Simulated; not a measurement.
# ZnAs2: a trial structure relaxed, part 2 of 2

Where does ZnAs2 go from the start given, cadmium chloride type (R-3m, No. 166)?

DFT PBE, scalar-relativistic, plane waves, PAW. Earlier steps stand in the parts before.

### 4 Full relaxation

Input file input.yaml:

```yaml
crystal:
  lattice:
    - [1.8324814333, 1.0579836488, 5.1586015951]
    - [-1.8324814333, 1.0579836488, 5.1586015951]
    - [0.0, -2.1159672976, 5.1586015951]
  atoms:
    - { symbol: Zn, position: [0.0, 0.0, 0.0] }
    - { symbol: As, position: [0.7812094896, 0.7812094896, 0.7812094896] }
    - { symbol: As, position: [0.2187905104, 0.2187905104, 0.2187905104] }
basis:
  ecutwfc: 420
kpoints:
  mp_grid: { grid: [12, 12, 12] }
hamiltonian:
  xc: pbe
scf:
  occupations: { method: gaussian, width: 0.1 }
output:
  forces: true
  stress: true
  eigenvalues: true
relax:
  adjacent_minimum: "off"
  f_tol: 0.01
  max_steps: 80
  cell: { stress_tol: 0.05 }
```

Launch:

```sh
$ dft run input.yaml --threads 1 --pin off --max-ram 2560MiB --backend cpu --events-out ev --progress --plain --runs-dir out
```

What it wrote:

```text
Warning: RAYON_NUM_THREADS=1 ignored (pool sized by the plan → 1); use --threads N
basis.fft_grid_basis auto: the FFT boxes are laid along the combinations [[1, 0, -1], [0, 1, -1], [0, 0, 1]] of the cell's own vectors, 3.665, 3.665 and 5.576 Å long. The dense box has 25×25×40 points. Along the cell's own vectors, as sized, it would have 40×40×40, 2.56 times as many. Of the 12 symmetry operations that the crystal satisfies within crystal.symmetry.tolerance (time reversal apart; of a slab, those that keep its plane) the dense box along the cell's own vectors carries 12, and the one as laid loses 8 of those. basis.fft_grid_basis: typed keeps the cell's own vectors: state it where this run's energies or levels are differenced outside the engine with another run's, or held beside a run that keeps those vectors.
Engine: dft, aarch64-unknown-linux-gnu
Pseudopotentials: kind: paw
Pseudopotential: Zn, paw, valence charge 12, recommended cutoff 420 eV (normal), Zn.paw
Pseudopotential: As, paw, valence charge 15, recommended cutoff 420 eV (normal), As.paw
Functional definition: PBE
  parameter kappa = 0.804
  parameter beta = 0.06672455060314922
  exchange = pbe_x(kappa = kappa, mu = beta*pi^2/3)
  correlation = pbe_c(beta = beta)
Crystal: 3 atoms, lattice volume = 60.007 Å³
Basis set: ecut = 420 eV, 1169 PW (Γ), FFT grids on a1−a3, a2−a3, a3, exchange–correlation on 50×50×80 points (8 copies of the dense FFT grid, shifted against one another)
Bands: 26, of which v1, the nominal top of the filled ones, is band 21 counted from 1 (20 counted from 0)
Symmetry: 12 space group operations
Space group: R-3m (ITA 166), of the structure as read, at distance tolerance 3.9e-5 Å
k-points: 189 of 1728
Non-local potential: Zn, projectors of the file, l = 0: 2, l = 1: 2, l = 2: 3, l = 3: 1
Non-local potential: As, projectors of the file, l = 0: 2, l = 1: 2, l = 2: 3, l = 3: 1
PAW form: soft (Blöchl's): semilocal exchange-correlation on the pseudo side does not see the compensation charge
PAW one-centre angular grid: Zn, 590 points (default); XC on 64 Gauss nodes
PAW one-centre angular grid: As, 590 points (default); XC on 64 Gauss nodes
Initial density: superposition of atomic densities (neutral atoms: chi_scale 0, normalization atom), corrected by the library's trained network
Initial wavefunctions: pseudopotential atomic-orbital guess
Functional: x = pbe(κ = 0.804, μ = 0.2195149727645171), c = pbe(β = 0.06672455060314922)
SCF iter   1: F=—  HF=-13030.771817 eV  |F-HF|=—  |Δ(HF+E_count)|=         —  Δρ=1.76e-3  dr2=8.60e-4  ethr=1.77e-3  ⟨swp⟩=5.4  Hψ=21542  notcnv=0
preconditioner: auto → Kerker (q_TF=auto, 2.571 Å⁻¹)  [metal: Δε(μ)=0.020 eV  Ē_g=10.064 eV  σ=0.100 eV  W_gap=0.11  n_scr=22 (ndim 8)  ℏωp=22.5 eV  f_vac=0.000  D(μ)=1.34/eV (n_scr^D=2)]
SCF iter   2: F=—  HF=-13030.772017 eV  |F-HF|=—  |Δ(HF+E_count)|=   2.00e-4  Δρ=1.10e-3  dr2=3.94e-4  ethr=2.05e-6  ⟨swp⟩=1.2  Hψ=6485  notcnv=0
SCF iter   3: F=—  HF=-13030.772399 eV  |F-HF|=—  |Δ(HF+E_count)|=   3.83e-4  Δρ=2.77e-4  dr2=4.81e-5  ethr=9.37e-7  ⟨swp⟩=2.0  Hψ=8740  notcnv=0
SCF iter   4: F=—  HF=-13030.772364 eV  |F-HF|=—  |Δ(HF+E_count)|=   3.50e-5  Δρ=1.33e-4  dr2=1.76e-5  ethr=1.14e-7  ⟨swp⟩=2.0  Hψ=8732  notcnv=0
SCF iter   5: F=—  HF=-13030.772373 eV  |F-HF|=—  |Δ(HF+E_count)|=   8.11e-6  Δρ=1.18e-4  dr2=5.80e-6  ethr=4.19e-8  ⟨swp⟩=2.0  Hψ=8739  notcnv=0
SCF iter   6: F=—  HF=-13030.772368 eV  |F-HF|=—  |Δ(HF+E_count)|=   4.98e-6  Δρ=4.56e-5  dr2=1.93e-6  ethr=1.38e-8  ⟨swp⟩=2.0  Hψ=8621  notcnv=0
SCF iter   7: F=—  HF=-13030.772367 eV  |F-HF|=—  |Δ(HF+E_count)|=   3.38e-7  Δρ=1.42e-5  dr2=1.63e-7  ethr=4.60e-9  ⟨swp⟩=2.0  Hψ=8739  notcnv=0
SCF iter   8: F=-13030.772367 eV  HF=-13030.772367 eV  |F-HF|=6.38e-9  |Δ(HF+E_count)|=  1.78e-10  Δρ=3.21e-6  dr2=9.55e-9  ethr=2.38e-10  ⟨swp⟩=6.0  Hψ=20456  notcnv=0
SCF 1 converged in 8 iterations: F = -13030.772367 eV  dr2 = 9.55e-9
relax step   1: F+E_penalty+E_count = -13030.77236725 eV  Δ(F+E_penalty+E_count) = +0.000e0 eV  max|allowed force component| = 8.670e-2 eV/Å  Δτ_max = 0.0000 Å  P = -0.237 GPa  Ω = 60.007 Å³  (8 SCF iters, dr2 threshold 1.00e-7 eV, accepted)
Crystal: 3 atoms, lattice volume = 59.538 Å³
Basis set: ecut = 420 eV, 1157 PW (Γ), FFT grids on a1−a3, a2−a3, a3, exchange–correlation on 50×50×80 points (8 copies of the dense FFT grid, shifted against one another)
Initial density: handed on by an earlier stage of this run
Initial wavefunctions: those handed on with the density
iter 1 solved again at ethr=1.32e-6 eV; its pass at ethr=3.10e-3 eV (dr2=5.56e-4 eV) is discarded
SCF iter   1: F=—  HF=-13030.772846 eV  |F-HF|=—  |Δ(HF+E_count)|=         —  Δρ=8.20e-4  dr2=5.71e-4  ethr=1.32e-6  ⟨swp⟩=2.0  Hψ=26365  notcnv=0
preconditioner: auto → Kerker (q_TF=auto, 2.574 Å⁻¹)  [metal: Δε(μ)=0.040 eV  Ē_g=10.092 eV  σ=0.100 eV  W_gap=0.22  n_scr=22 (ndim 8)  ℏωp=22.6 eV  f_vac=0.000  D(μ)=1.33/eV (n_scr^D=2)]
SCF iter   2: F=—  HF=-13030.772770 eV  |F-HF|=—  |Δ(HF+E_count)|=   7.64e-5  Δρ=4.68e-4  dr2=2.40e-4  ethr=1.32e-6  ⟨swp⟩=1.9  Hψ=6092  notcnv=0
SCF iter   3: F=—  HF=-13030.772750 eV  |F-HF|=—  |Δ(HF+E_count)|=   1.98e-5  Δρ=3.64e-4  dr2=8.66e-5  ethr=5.71e-7  ⟨swp⟩=2.0  Hψ=6684  notcnv=0
SCF iter   4: F=—  HF=-13030.772714 eV  |F-HF|=—  |Δ(HF+E_count)|=   3.64e-5  Δρ=9.87e-5  dr2=8.01e-6  ethr=2.06e-7  ⟨swp⟩=2.0  Hψ=6618  notcnv=0
SCF iter   5: F=—  HF=-13030.772713 eV  |F-HF|=—  |Δ(HF+E_count)|=   9.29e-7  Δρ=2.31e-5  dr2=7.25e-7  ethr=1.91e-8  ⟨swp⟩=2.8  Hψ=8752  notcnv=0
SCF iter   6: F=-13030.772713 eV  HF=-13030.772713 eV  |F-HF|=3.13e-8  |Δ(HF+E_count)|=   2.45e-7  Δρ=1.34e-5  dr2=1.37e-7  ethr=7.14e-10  ⟨swp⟩=5.4  Hψ=22273  notcnv=0
SCF 2 converged in 6 iterations: F = -13030.772713 eV  dr2 = 1.37e-7
relax step   2: F+E_penalty+E_count = -13030.77271266 eV  Δ(F+E_penalty+E_count) = -3.454e-4 eV  max|allowed force component| = 7.408e-2 eV/Å  Δτ_max = 0.0105 Å  P = -0.164 GPa  Ω = 59.538 Å³  energy of the carried Pulay correction = +1.321e-4 eV  (6 SCF iters, dr2 threshold 3.00e-7 eV, accepted)
Crystal: 3 atoms, lattice volume = 59.597 Å³
iter 1 solved again at ethr=3.30e-7 eV; its pass at ethr=3.10e-3 eV (dr2=1.38e-4 eV) is discarded
SCF iter   1: F=—  HF=-13030.773818 eV  |F-HF|=—  |Δ(HF+E_count)|=         —  Δρ=3.47e-4  dr2=1.35e-4  ethr=3.30e-7  ⟨swp⟩=2.0  Hψ=24079  notcnv=0
preconditioner: auto → Kerker (q_TF=auto, 2.574 Å⁻¹)  [metal: Δε(μ)=0.025 eV  Ē_g=10.099 eV  σ=0.100 eV  W_gap=0.14  n_scr=22 (ndim 8)  ℏωp=22.6 eV  f_vac=0.000  D(μ)=1.32/eV (n_scr^D=2)]
SCF iter   2: F=—  HF=-13030.773806 eV  |F-HF|=—  |Δ(HF+E_count)|=   1.25e-5  Δρ=2.19e-4  dr2=6.24e-5  ethr=3.22e-7  ⟨swp⟩=1.0  Hψ=4914  notcnv=0
SCF iter   3: F=—  HF=-13030.773799 eV  |F-HF|=—  |Δ(HF+E_count)|=   6.98e-6  Δρ=1.79e-4  dr2=1.87e-5  ethr=1.49e-7  ⟨swp⟩=2.0  Hψ=6682  notcnv=0
SCF iter   4: F=—  HF=-13030.773790 eV  |F-HF|=—  |Δ(HF+E_count)|=   9.24e-6  Δρ=4.62e-5  dr2=1.95e-6  ethr=4.46e-8  ⟨swp⟩=2.0  Hψ=6620  notcnv=0
SCF iter   5: F=-13030.773789 eV  HF=-13030.773789 eV  |F-HF|=5.25e-8  |Δ(HF+E_count)|=   1.98e-7  Δρ=1.58e-5  dr2=1.42e-7  ethr=7.14e-10  ⟨swp⟩=3.0  Hψ=20115  notcnv=0
SCF 3 converged in 5 iterations: F = -13030.773789 eV  dr2 = 1.42e-7
relax step   3: F+E_penalty+E_count = -13030.77378937 eV  Δ(F+E_penalty+E_count) = -1.077e-3 eV  max|allowed force component| = 8.243e-3 eV/Å  Δτ_max = 0.0035 Å  P = -0.037 GPa  Ω = 59.597 Å³  energy of the carried Pulay correction = +1.156e-4 eV  (5 SCF iters, dr2 threshold 3.00e-7 eV, accepted)
Crystal: 3 atoms, lattice volume = 59.547 Å³
iter 1 solved again at ethr=1.08e-8 eV; its pass at ethr=3.10e-3 eV (dr2=4.54e-6 eV) is discarded
SCF iter   1: F=—  HF=-13030.773851 eV  |F-HF|=—  |Δ(HF+E_count)|=         —  Δρ=1.22e-4  dr2=5.22e-6  ethr=1.08e-8  ⟨swp⟩=2.6  Hψ=24004  notcnv=0
preconditioner: auto → Kerker (q_TF=auto, 2.574 Å⁻¹)  [metal: Δε(μ)=0.026 eV  Ē_g=10.101 eV  σ=0.100 eV  W_gap=0.14  n_scr=22 (ndim 8)  ℏωp=22.6 eV  f_vac=0.000  D(μ)=1.32/eV (n_scr^D=2)]
SCF iter   2: F=—  HF=-13030.773854 eV  |F-HF|=—  |Δ(HF+E_count)|=   3.56e-6  Δρ=5.83e-5  dr2=1.24e-6  ethr=1.08e-8  ⟨swp⟩=2.0  Hψ=5910  notcnv=0
SCF iter   3: F=—  HF=-13030.773854 eV  |F-HF|=—  |Δ(HF+E_count)|=   8.75e-8  Δρ=3.69e-5  dr2=5.77e-7  ethr=2.95e-9  ⟨swp⟩=2.0  Hψ=6249  notcnv=0
SCF iter   4: F=—  HF=-13030.773854 eV  |F-HF|=—  |Δ(HF+E_count)|=   3.42e-8  Δρ=9.16e-6  dr2=7.13e-8  ethr=1.37e-9  ⟨swp⟩=2.0  Hψ=6617  notcnv=0
SCF iter   5: F=-13030.773854 eV  HF=-13030.773854 eV  |F-HF|=1.38e-8  |Δ(HF+E_count)|=   5.66e-9  Δρ=2.90e-6  dr2=1.28e-8  ethr=6.28e-11  ⟨swp⟩=4.0  Hψ=17552  notcnv=0
SCF 4 converged in 5 iterations: F = -13030.773854 eV  dr2 = 1.28e-8
relax step   4: F+E_penalty+E_count = -13030.77385421 eV  Δ(F+E_penalty+E_count) = -6.484e-5 eV  max|allowed force component| = 4.475e-3 eV/Å  Δτ_max = 0.0016 Å  P = +0.000 GPa  Ω = 59.547 Å³  energy of the carried Pulay correction = +1.297e-4 eV  (5 SCF iters, dr2 threshold 2.64e-8 eV, accepted)
Initial wavefunctions: pseudopotential atomic-orbital guess (no wavefunctions were taken with the density)
iter 1 solved again at ethr=1.58e-8 eV; its pass at ethr=3.10e-3 eV (dr2=6.66e-6 eV) is discarded
SCF iter   1: F=—  HF=-13030.773720 eV  |F-HF|=—  |Δ(HF+E_count)|=         —  Δρ=7.96e-6  dr2=1.87e-8  ethr=1.58e-8  ⟨swp⟩=2.7  Hψ=32685  notcnv=0
preconditioner: auto → Kerker (q_TF=auto, 2.574 Å⁻¹)  [metal: Δε(μ)=0.026 eV  Ē_g=10.102 eV  σ=0.100 eV  W_gap=0.14  n_scr=22 (ndim 8)  ℏωp=22.6 eV  f_vac=0.000  D(μ)=1.32/eV (n_scr^D=2)]
SCF iter   2: F=—  HF=-13030.773724 eV  |F-HF|=—  |Δ(HF+E_count)|=   4.01e-6  Δρ=1.42e-5  dr2=6.30e-8  ethr=4.45e-11  ⟨swp⟩=2.1  Hψ=9025  notcnv=0
SCF iter   3: F=—  HF=-13030.773724 eV  |F-HF|=—  |Δ(HF+E_count)|=  5.31e-10  Δρ=3.79e-6  dr2=7.32e-9  ethr=4.45e-11  ⟨swp⟩=2.0  Hψ=6595  notcnv=0
SCF iter   4: F=—  HF=-13030.773724 eV  |F-HF|=—  |Δ(HF+E_count)|=   3.54e-9  Δρ=1.61e-6  dr2=1.92e-9  ethr=1.74e-11  ⟨swp⟩=2.0  Hψ=6636  notcnv=0
SCF iter   5: F=—  HF=-13030.773724 eV  |F-HF|=—  |Δ(HF+E_count)|=  4.04e-10  Δρ=8.38e-7  dr2=6.86e-10  ethr=4.58e-12  ⟨swp⟩=2.9  Hψ=10247  notcnv=0
SCF iter   6: F=—  HF=-13030.773724 eV  |F-HF|=—  |Δ(HF+E_count)|=  2.13e-10  Δρ=2.78e-7  dr2=1.50e-10  ethr=1.63e-12  ⟨swp⟩=2.0  Hψ=6359  notcnv=0
SCF iter   7: F=-13030.773724 eV  HF=-13030.773724 eV  |F-HF|=3.64e-12  |Δ(HF+E_count)|=  1.82e-12  Δρ=5.80e-8  dr2=5.98e-12  ethr=1.00e-12  ⟨swp⟩=4.4  Hψ=22809  notcnv=0
SCF 5 converged in 7 iterations: F = -13030.773724 eV  dr2 = 5.98e-12
relax step   5: F+E_penalty+E_count = -13030.77372390 eV  Δ(F+E_penalty+E_count) = +1.303e-4 eV  max|allowed force component| = 4.496e-3 eV/Å  Δτ_max = 0.0000 Å  P = +0.000 GPa  Ω = 59.547 Å³  stress off target by 2.05e-2 GPa  SCF on the basis re-selected at this cell (its energy is not comparable with the rows above)  (7 SCF iters)
basis re-selected at this cell: Δ(F+E_penalty+E_count) = +1.303e-4 eV, ΔP = -0.000 GPa vs the last step (what re-selecting the basis moved, of the pressure what is left beyond the Pulay correction that the steps carried, after the strain that the cell walked since its last selection, with what the two solves' SCF thresholds leave and, on support functions, any second-order correction that the steps lacked; it is no measure of the basis error at this ecutwfc). This SCF's stress stands 2.05e-2 GPa from its target on what of the cell is left free (relax.cell.stress_tol is 5.00e-2 GPa) and its largest allowed force component is 4.50e-3 eV/Å (relax.f_tol is 1.00e-2 eV/Å): within both
SCF converged after 7 iterations
Free energy (F): -13030.773724 eV
Harris-Foulkes:  -13030.773724 eV  (|F-HF|=3.64e-12)
Internal energy: -13030.767144 eV  (E = F + TS)
E sigma→0 (E₀):  -13030.770434 eV
Entropy (-TS):   -0.006580 eV (-2.193 meV/atom)
Fermi energy:    10.345317 eV
--- Per-component energies (eV) ---
  E_band       = -428.076500
  E_kinetic    = 334.914797
  E_local      = -4915.098174  (includes V_loc(G=0)·N_el)
  E_nonlocal   = -728.910248
  E_hartree    = 2509.802396
  E_xc         = -295.097650
  E_vxc        = -209.622641  (∫ρ·V_xc dr)
  E_paw        = -5495.815161  (= ΣΔE_a)
  E_vpaw       = 71.035329  (= ΣTr[D̂ρ^β])
  E_aug_tail   = -0.000338  (compensation charges beyond the density's cutoff)
  E_ewald      = -4440.562767
  E_smearing   = -0.006580  (= −TS)
  E_closure    = 0.000000  (closes the sum)
  Σ components = -13030.773724   (vs F -13030.773724, Δ=0.00e0)
--- Forces (eV/Å), atoms counted from 1 ---
  atom   1  Zn     0.00000000     0.00000000     0.00000000
  atom   2  As     0.00000000     0.00000000    -0.00449605
  atom   3  As     0.00000000    -0.00000000     0.00449605
  max |Σ_I F_I| component: 2.31e-18 eV/Å
--- Stress (GPa, compression-positive) ---
        0.010766       0.000000      -0.000000
        0.000000       0.010766      -0.000000
       -0.000000      -0.000000      -0.020497
  P = ⅓ Tr σ = 0.0003 GPa (0.003 kbar)
--- Band table (eV; the first three rows and the last of 189) ---
  k-point 0: bands = ["-25.7737", "-25.7737", "-25.7523", "-25.7451", "-25.7451", "-25.7181", "-25.7135", "-25.7135", "-25.6895", "-25.6895", "-3.8073", "1.1535", "3.0047", "3.1328", "3.1328", "3.2617", "3.2617", "4.7254", "9.8297", "9.8297", "11.3070", "12.3044", "12.3044", "14.4479", "16.0567", "16.0567"]
  k-point 1: bands = ["-25.7736", "-25.7726", "-25.7517", "-25.7450", "-25.7444", "-25.7184", "-25.7138", "-25.7136", "-25.6909", "-25.6896", "-3.7169", "1.1352", "3.0292", "3.1374", "3.1656", "3.2628", "3.2658", "4.8238", "8.8403", "9.6550", "11.6046", "12.1327", "12.2767", "14.5211", "16.1209", "16.1844"]
  k-point 2: bands = ["-25.7732", "-25.7693", "-25.7506", "-25.7445", "-25.7423", "-25.7193", "-25.7148", "-25.7137", "-25.6948", "-25.6897", "-3.4492", "1.0807", "3.0707", "3.1454", "3.2131", "3.2706", "3.3158", "5.1305", "7.4377", "9.2649", "10.4016", "12.0871", "12.4560", "14.5150", "16.0506", "16.6970"]
  k-point 188: bands = ["-25.7734", "-25.7734", "-25.7526", "-25.7451", "-25.7451", "-25.7178", "-25.7135", "-25.7135", "-25.6898", "-25.6898", "-3.4510", "-0.3988", "3.1503", "3.1503", "3.1653", "3.2632", "3.2632", "8.5614", "8.5786", "9.5953", "9.5953", "12.2995", "12.2995", "15.0562", "16.2870", "17.7446"]
--- Relaxed structure (4 steps of the walk, 4 accepted, 1 SCFs on fresh bases) ---
  F+E_penalty+E_count = -13030.77372390 eV   max|allowed force component| = 4.496e-3 eV/Å   (the final SCF, on the basis selected at the relaxed cell)
  cell:  # Å, volume = 59.5465 Å³
    - [1.8257989217345119, 1.054125498949549, 5.156560151815933]
    - [-1.8257989217345119, 1.054125498949549, 5.156560151815933]
    - [4.4245028336854305e-34, -2.1082509978990984, 5.156560151815933]
  atoms:
    - { symbol: Zn, position: [2.467844755749967e-35, -5.268650694849994e-35, 4.6675230220945926e-35] }
    - { symbol: As, position: [0.7806528918103817, 0.7806528918103817, 0.7806528918103816] }
    - { symbol: As, position: [0.2193471081896183, 0.2193471081896183, 0.21934710818961828] }
```

Run time: 85 s. Hardware: 1 thread of Arm Neoverse V1, shared host; peak memory 0.52 GiB.

The steps of the relaxation:

```
step  E - E(step 1) (eV/cell)  largest force component (eV/Å)  pressure (GPa)  volume (Å³)
   1                   0.0000                          0.0867           -0.24        60.01
   2                  -0.0003                          0.0741           -0.16        59.54
   3                  -0.0014                          0.0082           -0.04        59.60
   4                  -0.0015                          0.0045            0.00        59.55
   5                  -0.0014                          0.0045            0.00        59.55
```

Step 1 is the start. Step 5 repeats the geometry before it on a plane-wave basis chosen anew for that cell, so its energy need not be comparable with the rows above.

Lengths and angles in the start's conventional setting:

|  | before | after | change |
| --- | --- | --- | --- |
| a (Å) | 3.665 | 3.652 | -0.4 % |
| b (Å) | 3.665 | 3.652 | -0.4 % |
| c (Å) | 15.476 | 15.470 | 0.0 % |
| volume (Å³/atom) | 20.00 | 19.85 | -0.8 % |
| shortest distance (Å) | 2.661 | 2.665 | +0.1 % |
| space group (0.01 Å) | R-3m | R-3m | same |

Forces and stress were held to the start's 12 operations: a distortion of lower symmetry was not tested.

### 5 Results

What follows sums up all 2 parts. Changes of volume or cell count from the first structure of part 1.

Formation energies count from the elements, computed with the same settings in runs not shown here.

```
                          quantity                                                                        value
               cell (conventional)  a = 3.652 Å, b = 3.652 Å, c = 15.470 Å, α = 90.00°, β = 90.00°, γ = 120.00°
                       space group                                                               R-3m (No. 166)
                            volume                                                                19.85 Å³/atom
                   gap on the mesh                                                                 none (metal)
formation energy from the elements                                                               +0.177 eV/atom
```

What this shows: The space group stayed R-3m, and from the first guess the volume went from 19.20 to 19.85 Å³/atom. The formation energy of +0.18 eV/atom is positive, so the elements lie lower than this structure; another structure of the compound can lie lower.
